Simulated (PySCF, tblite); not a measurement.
# C₅H₁₅BrSi₂: geometry, infrared bands and NMR shifts

Wanted: the infrared bands and NMR shifts of C₅H₁₅BrSi₂ (`CC(C)(C)[C@H](Br)[SiH2][SiH3]`), by calculation.

Programs: tblite 0.8.0 and PySCF 2.14.0, with density-fitted response routines of our own. Each step states its level of theory. These are calculated values for one molecule in the gas phase, unless marked as measured. Atoms are numbered from 0 throughout.

### 1 The molecule as given

23 atoms, charge 0, multiplicity 1; geometry from: force field or distance geometry start.

Bonds of the start (Å): C0–C1 1.55, C1–C2 1.55, C1–C3 1.54, C1–C4 1.58, C4–Br5 1.98, C4–Si6 1.89, Si6–Si7 2.32, C0–H8 1.10, C0–H9 1.09, C0–H10 1.09, C2–H11 1.10, C2–H12 1.11, C2–H13 1.09, C3–H14 1.09, C3–H15 1.11, C3–H16 1.09, C4–H17 1.10, Si6–H18 1.48, Si6–H19 1.49, Si7–H20 1.48, Si7–H21 1.48, Si7–H22 1.48.

### 2 Relaxing the molecule with GFN2-xTB

Job settings and geometry (Å):

```
{"job": {"kind": "relax", "xc": "GFN2-xTB", "basis": "xTB"}, "charge": 0, "multiplicity": 1}
C     -1.085100    -0.945000    -1.397100
C     -1.147000    -0.178800    -0.056300
C     -2.069500    -1.008400     0.877300
C     -1.796700     1.199100    -0.305500
C      0.296200    -0.095500     0.575400
Br     0.247100     0.740700     2.370600
Si     1.670800     0.795700    -0.363000
Si     3.731400     0.210000     0.515700
H     -2.098100    -1.133200    -1.780100
H     -0.569500    -0.376300    -2.164400
H     -0.600700    -1.914900    -1.287300
H     -2.304800    -0.488800     1.812900
H     -3.048100    -1.193600     0.397400
H     -1.633100    -1.978000     1.116700
H     -2.797800     1.081300    -0.732400
H     -1.922600     1.764400     0.640200
H     -1.211400     1.803500    -0.991800
H      0.641100    -1.119200     0.779100
H      1.652300     0.382000    -1.784000
H      1.472900     2.270900    -0.336800
H      4.819700     0.809800    -0.290900
H      3.866800     0.668200     1.919200
H      3.881400    -1.267000     0.495000
```

Command:

```bash
OMP_NUM_THREADS=1 python probes_run.py task.json out
```

The driver reads the jobs from task.json and runs them one after another.

Log:

```text
step      E/eV     max force
  0    -704.48853    1.395
  1    -704.54935    0.687
  2    -704.58203    0.291
  3    -704.59440    0.309
  4    -704.60884    0.264
  5    -704.61848    0.215
  6    -704.62544    0.182
  7    -704.62965    0.183
  8    -704.63308    0.122
  9    -704.63562    0.112
 10    -704.63776    0.107
 11    -704.63963    0.112
 12    -704.64134    0.091
 13    -704.64290    0.108
 14    -704.64437    0.105
 15    -704.64569    0.090
 16    -704.64670    0.071
 17    -704.64732    0.043
 18    -704.64774    0.052
 19    -704.64810    0.048
 20    -704.64848    0.049
 21    -704.64893    0.056
 22    -704.64947    0.064
 23    -704.65003    0.067
 24    -704.65051    0.062
 25    -704.65088    0.052
 26    -704.65120    0.044
 27    -704.65155    0.059
 28    -704.65192    0.059
 29    -704.65222    0.036
 30    -704.65244    0.028
 31    -704.65265    0.048
 32    -704.65291    0.059
 33    -704.65319    0.056
 34    -704.65343    0.036
 35    -704.65364    0.026
 36    -704.65386    0.035
 37    -704.65411    0.052
 38    -704.65433    0.047
 39    -704.65449    0.026
 40    -704.65461    0.021
 41    -704.65472    0.030
 42    -704.65484    0.034
 43    -704.65495    0.024
 44    -704.65503    0.022
 45    -704.65509    0.016
 46    -704.65514    0.021
 47    -704.65518    0.021
 48    -704.65525    0.023
 49    -704.65535    0.026
 50    -704.65547    0.030
 51    -704.65558    0.027
 52    -704.65566    0.017
 53    -704.65571    0.015
 54    -704.65574    0.012
 55    -704.65577    0.012
 56    -704.65580    0.012
 57    -704.65584    0.020
 58    -704.65589    0.020
 59    -704.65594    0.016
 60    -704.65597    0.012
 61    -704.65600    0.018
 62    -704.65604    0.025
 63    -704.65609    0.025
 64    -704.65615    0.017
 65    -704.65620    0.015
 66    -704.65624    0.014
 67    -704.65629    0.020
 68    -704.65633    0.017
 69    -704.65637    0.013
 70    -704.65641    0.016
 71    -704.65647    0.021
 72    -704.65654    0.029
 73    -704.65663    0.031
 74    -704.65674    0.027
 75    -704.65686    0.023
 76    -704.65697    0.023
 77    -704.65706    0.018
 78    -704.65712    0.014
 79    -704.65717    0.015
 80    -704.65725    0.023
 81    -704.65733    0.022
 82    -704.65738    0.011
 83    -704.65741    0.009
```

The steps of the relaxation: (not every step is listed)

| step | energy from step 0 (eV) | largest force (eV/Å) |
| --- | --- | --- |
| 0 | 0.0000 | 1.3951 |
| 1 | -0.0608 | 0.6868 |
| 2 | -0.0935 | 0.2911 |
| 3 | -0.1059 | 0.3094 |
| 4 | -0.1203 | 0.2637 |
| 5 | -0.1300 | 0.2153 |
| 6 | -0.1369 | 0.1823 |
| 7 | -0.1411 | 0.1832 |
| 8 | -0.1445 | 0.1221 |
| 15 | -0.1572 | 0.0896 |
| 22 | -0.1609 | 0.0643 |
| 29 | -0.1637 | 0.0361 |
| 36 | -0.1653 | 0.0350 |
| 43 | -0.1664 | 0.0240 |
| 50 | -0.1669 | 0.0296 |
| 57 | -0.1673 | 0.0198 |
| 64 | -0.1676 | 0.0174 |
| 71 | -0.1679 | 0.0211 |
| 78 | -0.1686 | 0.0145 |
| 79 | -0.1686 | 0.0153 |
| 80 | -0.1687 | 0.0230 |
| 81 | -0.1688 | 0.0222 |
| 82 | -0.1689 | 0.0114 |
| 83 | -0.1689 | 0.0091 |

Distances of close pairs at the start and the end, largest changes first:

| bond | before (Å) | after (Å) | change (Å) |
| --- | --- | --- | --- |
| C1–C4 | 1.578 | 1.529 | -0.049 |
| C4–Si6 | 1.888 | 1.925 | +0.037 |
| Si6–H19 | 1.489 | 1.467 | -0.022 |
| C3–H15 | 1.109 | 1.088 | -0.021 |
| Si7–H21 | 1.483 | 1.462 | -0.021 |
| C1–C2 | 1.553 | 1.533 | -0.020 |
| Si7–H20 | 1.481 | 1.463 | -0.018 |
| C2–H12 | 1.106 | 1.088 | -0.018 |

The final coordinates are the input of the step that follows.

### 3 Harmonic vibrations with GFN2-xTB

Job settings and geometry (Å):

```
{"job": {"kind": "ir", "xc": "GFN2-xTB", "basis": "xTB"}, "charge": 0, "multiplicity": 1}
C     -1.087525    -0.990378    -1.388159
C     -1.152418    -0.221964    -0.062886
C     -2.094619    -0.977762     0.881329
C     -1.698741     1.181972    -0.315433
C      0.262011    -0.173004     0.515499
Br     0.277307     0.611272     2.336606
Si     1.639181     0.833399    -0.377085
Si     3.685506     0.255143     0.532966
H     -2.090027    -1.103413    -1.794450
H     -0.482703    -0.462219    -2.119576
H     -0.666269    -1.983098    -1.240776
H     -2.219997    -0.443236     1.819878
H     -3.074699    -1.089430     0.422741
H     -1.706193    -1.971555     1.099887
H     -2.722377     1.126164    -0.679606
H     -1.696217     1.767666     0.601445
H     -1.097417     1.700029    -1.060007
H      0.601482    -1.197683     0.686952
H      1.537101     0.565829    -1.821123
H      1.279959     2.244575    -0.200227
H      4.757496     0.803183    -0.298241
H      3.879183     0.752157     1.893983
H      3.865225    -1.200662     0.576361
```

Log:

```text
mode    cm-1     km/mol
  1     -27.4      0.10
  2      45.7      0.27
  3      49.9      0.21
  4      86.5      0.85
  5     156.0      1.91
  6     167.2      1.93
  7     196.3      1.41
  8     209.0      1.44
  9     238.4      1.15
 10     248.0      1.25
 11     283.6      1.80
 12     320.0      5.17
 13     380.2     50.51
 14     383.4      3.53
 15     413.1      9.62
 16     452.1     35.28
 17     469.0      2.93
 18     476.2      0.18
 19     490.2      0.16
 20     573.4      0.11
 21     672.1     33.02
 22     694.9    557.95
 23     725.4    177.53
 24     783.2    318.25
 25     801.1    149.09
 26     810.1    101.81
 27     816.4     73.99
 28     827.2     53.13
 29     958.6      1.40
 30     963.1      6.25
 31     968.6      0.07
 32     971.6      5.61
 33    1035.2      2.69
 34    1037.8      0.22
 35    1138.4     12.37
 36    1182.8     20.12
 37    1234.2      2.15
 38    1255.3     36.08
 39    1303.4     10.71
 40    1408.5      8.36
 41    1411.9     13.17
 42    1433.9     14.88
 43    1490.1      3.31
 44    1491.3      0.11
 45    1492.7      0.64
 46    1506.7      4.94
 47    1509.1      4.44
 48    1512.6     10.79
 49    2176.9    316.60
 50    2215.0     69.14
 51    2235.9    367.44
 52    2257.8    345.83
 53    2272.4    284.51
 54    2930.2     26.50
 55    3016.3     10.67
 56    3022.9     40.03
 57    3024.8     25.50
 58    3028.6      5.71
 59    3030.1     26.17
 60    3036.0     45.91
 61    3037.8     57.53
 62    3044.0     28.29
 63    3052.0     30.33
```

The strongest bands and the atoms that carry them (share of the mass-weighted mode):

| cm⁻¹ | km/mol | atoms |
| --- | --- | --- |
| 695 | 558.0 | H19 38 %, H18 21 %, Si6 12 %, C4 11 % |
| 725 | 177.5 | C4 50 % |
| 783 | 318.2 | H19 23 %, H21 20 %, H18 18 %, H22 17 % |
| 801 | 149.1 | H20 51 %, H22 40 % |
| 2177 | 316.6 | H18 93 % |
| 2236 | 367.4 | H19 76 %, H22 19 % |
| 2258 | 345.8 | H20 97 % |
| 2272 | 284.5 | H21 96 % |

### 4 Shielding tensors: PBE0/pcSseg-1

Same as in step 3 but for these lines:

```diff
@@ -1,2 +1,2 @@
-{"job": {"kind": "ir", "xc": "GFN2-xTB", "basis": "xTB"}, "charge": 0, "multiplicity": 1}
+{"job": {"kind": "nmr", "xc": "PBE0", "basis": "pcSseg-1"}, "charge": 0, "multiplicity": 1}
 C     -1.087525    -0.990378    -1.388159
```

With the program's defaults for keys left out, this is: GIAO PBE0/pcSseg-1 NMR shielding, non-relativistic, gas phase.

Log:

```text
coarse grid: 83136 points
cycle   1  E = -3351.5377784370  dE = -7.979e-01  |g| = 7.825e-01  |ddm| = 4.214e+00
cycle   2  E = -3351.5368079130  dE =  9.705e-04  |g| = 5.381e-01  |ddm| = 7.738e-01
cycle   3  E = -3351.5835219057  dE = -4.671e-02  |g| = 1.505e-01  |ddm| = 5.507e-01
cycle   4  E = -3351.5889727585  dE = -5.451e-03  |g| = 3.948e-02  |ddm| = 2.023e-01
cycle   5  E = -3351.5893319413  dE = -3.592e-04  |g| = 1.331e-02  |ddm| = 5.586e-02
cycle   6  E = -3351.5893726101  dE = -4.067e-05  |g| = 2.450e-03  |ddm| = 1.435e-02
cycle   7  E = -3351.5893738231  dE = -1.213e-06  |g| = 8.816e-04  |ddm| = 2.958e-03
final grid: 173552 points
cycle   8  E = -3351.5894494870  dE =  7.635e-08  |g| = 1.268e-03  |ddm| = 3.387e-03
cycle   9  E = -3351.5894489488  dE =  5.382e-07  |g| = 1.925e-03  |ddm| = 3.005e-03
cycle  10  E = -3351.5894498878  dE = -9.390e-07  |g| = 2.006e-04  |ddm| = 1.960e-03
cycle  11  E = -3351.5894498971  dE = -9.247e-09  |g| = 1.667e-05  |ddm| = 2.038e-04
cycle  12  E = -3351.5894498971  dE = -6.366e-11  |g| = 5.813e-06  |ddm| = 2.382e-05
converged SCF energy = -3351.5894498971

GIAO shielding tensors (ppm)
atom      isotropic    diamagn.    paramagn.     s11        s22        s33       span
  0 C      156.381     248.483     -92.102    139.598    143.524    186.020     46.423
  1 C      149.774     242.345     -92.571    142.412    146.120    160.790     18.378
  2 C      153.460     247.306     -93.847    132.508    143.684    184.187     51.680
  3 C      161.042     248.104     -87.062    144.935    152.372    185.819     40.884
  4 C      125.694     252.592    -126.898     80.488    140.863    155.730     75.241
  5 Br    2283.057    3125.501    -842.444   1969.521   1978.085   2901.565    932.045
  6 Si     420.047     880.990    -460.943    389.317    401.346    469.477     80.160
  7 Si     464.207     879.772    -415.566    451.857    462.326    478.437     26.580
  8 H       30.523      31.676      -1.153     26.287     27.782     37.498     11.211
  9 H       30.294      32.052      -1.757     24.990     29.859     36.034     11.045
 10 H       30.930      31.959      -1.029     27.229     28.301     37.260     10.031
 11 H       29.521      31.421      -1.900     23.421     31.203     33.938     10.516
 12 H       30.817      31.131      -0.315     26.536     28.072     37.842     11.306
 13 H       30.850      31.196      -0.345     27.050     28.212     37.289     10.239
 14 H       30.893      31.460      -0.567     26.664     28.222     37.793     11.130
 15 H       29.860      31.636      -1.777     24.461     31.109     34.010      9.549
 16 H       30.637      31.611      -0.974     25.883     29.623     36.407     10.524
 17 H       28.360      34.612      -6.252     23.747     28.616     32.716      8.969
 18 H       27.141      30.462      -3.320     21.603     26.999     32.822     11.218
 19 H       27.531      30.257      -2.726     23.945     26.988     31.660      7.716
 20 H       28.280      28.037       0.242     24.535     25.358     34.945     10.411
 21 H       27.976      28.715      -0.739     23.539     27.621     32.768      9.230
 22 H       28.237      28.996      -0.759     24.454     26.687     33.570      9.116
```

It took 2.7 min on 1 thread of Arm Neoverse N1, shared host; peak memory 1.2 GiB.

The references, computed at this level on geometries of the same kind, shield at (ppm): ¹H TMS 31.72, ¹³C TMS 186.9, ²⁹Si TMS 349.2, ⁷⁹Br HBr 2622. Their shielding less the atom's gives the shift. The references are single molecules in the gas phase. Atoms listed in one row are averaged.

| atoms | environment | σ (ppm) | δ (ppm) | δ scaled to CDCl3 |
| --- | --- | --- | --- | --- |
| C4 | sp3 CH bonded to Br and Si | 125.7 | 61.2 | 43.0 |
| C1 | quaternary sp3 carbon | 149.8 | 37.2 | 34.3 |
| C0, C2, C3 | methyl carbon | 157.0 | 30.0 | 27.3 |
| H18 | hydrogen on a silicon bonded to C, Si | 27.14 | 4.58 | – |
| H19 | hydrogen on a silicon bonded to C, Si | 27.53 | 4.19 | – |
| H20, H21, H22 | hydrogen on a silicon bonded to Si | 28.16 | 3.55 | – |
| H17 | hydrogen on an sp3 CH bonded to Br and Si | 28.36 | 3.36 | 3.27 |
| H8, H9, H10, H11, H12 and 4 more | hydrogen on a methyl carbon | 30.48 | 1.24 | 1.27 |
| Br5 | bromine bonded to C | 2283 | 339 | – |
| Si6 | silicon bonded to C, Si, 2 H | 420.0 | -70.9 | – |
| Si7 | silicon bonded to Si, 3 H | 464.2 | -115.0 | – |

The scaled column applies a straight-line fit of computed shieldings to shifts measured in CDCl3, with any fitted terms for Cl, Br or S neighbours (root-mean-square error 0.16 ppm for H, 1.9 ppm for C).

Charges from the same density, by scheme (e):

| atoms | Mulliken | IAO | Hirshfeld | ESP fit |
| --- | --- | --- | --- | --- |
| C0, C2, C3 | -0.14 | -0.42 | -0.12 | -0.55 |
| C1 | -0.58 | 0.06 | 0.02 | 0.80 |
| C4 | -0.40 | -0.38 | -0.08 | -0.89 |
| Br5 | -0.15 | -0.09 | 0.00 | -0.03 |
| Si6 | 0.35 | 0.44 | 0.22 | 0.35 |
| Si7 | 0.21 | 0.30 | 0.21 | 0.16 |

Mayer bond orders: C0–C1 1.01, C1–C2 1.01, C1–C3 1.00, C1–C4 0.95, C4–Br5 1.00, C4–Si6 0.81, Si6–Si7 0.93.

The fields below are evaluated on a grid from the run's orbitals.

Frontier orbitals at PBE0/pcSseg-1, with the share of their density that lies nearest to each atom:

| orbital | energy (eV) | lies on |
| --- | --- | --- |
| HOMO | -7.61 | Br5 67 %; C4 10 % |
| LUMO | -0.37 | Br5 30 %; C4 23 %; Si6 9 % |

ELF in a plane through or near 7 of the atoms.

Ten even steps from ' ' (0.00) to '@' (1.00):
```
                                                        
                                                        
                        ....                            
                      ::--::                            
                    ..------..    ::::                  
          --==::    ..::::..    ::**++..                
        ::##%%**::    ..::--..  ----==##%%**            
        ::####++::..  ..==**==..**..--@@@@@@..          
        ::==..--..++..==++==##**%%%%##@@@@@@..          
      ..++--**%%::@@++##%%..@@::--##--%%@@**            
    --%%@@@@::  %%%%....%%##**--::==                    
    ++@@@@@@%%++@@==##==--==..==++::                    
    ==@@@@@@%%--**--::..--..    ..                      
    ..##@@@@==  ..==**%%%%                              
        ----      ==@@@@@@                              
                  ::%%@@%%                              
                    ==**--                              
                      ..                                
                                                        
                                                        
```
The map spans 14.7 Å across and 9.0 Å up, centred on the molecule. Atoms in the plane (x, y in Å): C1 (1.2, 0.1), C2 (2.1, 1.3), C4 (-0.3, 0.5), Si6 (-1.7, -0.7), Si7 (-3.7, 0.3), H12 (3.1, 0.9), H20 (-4.8, -0.7).

log10 of the density (e/Å³) in the same plane.

Ten even steps from ' ' (-4.0) to '@' (1.5):
```
                                                        
                      ........                          
          ......  ..::------::::::::::::..              
        ..::::::..::----====------==----::..            
      ..::------::::--============++++==--::            
    ..::--======----====++++====++****++==--..          
    ..::==++**++++====++++**++++**####**++==::          
    ::--==++****++++==++**##******%%####**==::          
  ..::--==**##%%**++++**##@@############**==::          
  ..::--++**%%@@********##%%####%%##****++==::          
  ..--==**######****####******####**++==--::..          
  ..--==**##********@@%%**++++******++==--::            
  ..--==++**++++++**####**++==++++++++==--::            
  ..::--==++======++******====++++====--::..            
    ..::----------++****++==--====----::..              
      ..::::::::--==++++==----------::....              
          ......::----==--::::::::::..                  
                ..::::::::::......                      
                    ......                              
                                                        
```
The map spans 14.7 Å across and 9.0 Å up, centred on the molecule. Atoms in the plane (x, y in Å): C1 (1.2, 0.1), C2 (2.1, 1.3), C4 (-0.3, 0.5), Si6 (-1.7, -0.7), Si7 (-3.7, 0.3), H12 (3.1, 0.9), H20 (-4.8, -0.7).

On the surface of density 0.002 e/bohr³ the electrostatic potential runs from -0.63 V near Br5 to 1.01 V near H17.

### 5 What came out

| quantity | value |
| --- | --- |
| strongest single infrared mode (GFN2-xTB) | 695 cm⁻¹, 558 km/mol |
| zero-point energy (GFN2-xTB) | 112.2 kcal/mol |
| ¹³C shifts against TMS (PBE0/pcSseg-1, means over atoms taken as alike) | 61.2, 37.2, 30.0 ppm |
| ¹H shifts against TMS (PBE0/pcSseg-1, means over atoms taken as alike) | 4.58, 4.19, 3.55, 3.36, 1.24 ppm |
| ⁷⁹Br shifts against HBr (PBE0/pcSseg-1) | 339 ppm |
| ²⁹Si shifts against TMS (PBE0/pcSseg-1) | -70.9, -115.0 ppm |
| surface potential, least and greatest | -0.63 V and 1.01 V |

Relaxing lowered the energy by 0.169 eV in 83 steps; the close pair that moved most is C1–C4, from 1.578 to 1.529 Å. The lowest mode is imaginary (27i cm⁻¹), so the xTB geometry is not a minimum. The strongest single mode, at 695 cm⁻¹, is carried by H19, H18, Si6, C4. Unscaled tight-binding wavenumbers are off by several per cent, some by more. Its intensities can rank the bands wrongly. C4 stands next to heavy halogen, whose spin-orbit shielding this run leaves out, so the computed shift lies too far downfield, most of all for carbon beside Br or I. At PBE0/pcSseg-1: The largest span, 932 ppm, is at Br5, where the paramagnetic term is -842 ppm. By nearest atom (PBE0/pcSseg-1), the HOMO sits on Br5 67 %; C4 10 % and the LUMO on Br5 30 %; C4 23 %. Spin-orbit coupling is left out, which matters for shieldings and couplings at and beside the heavy atoms.
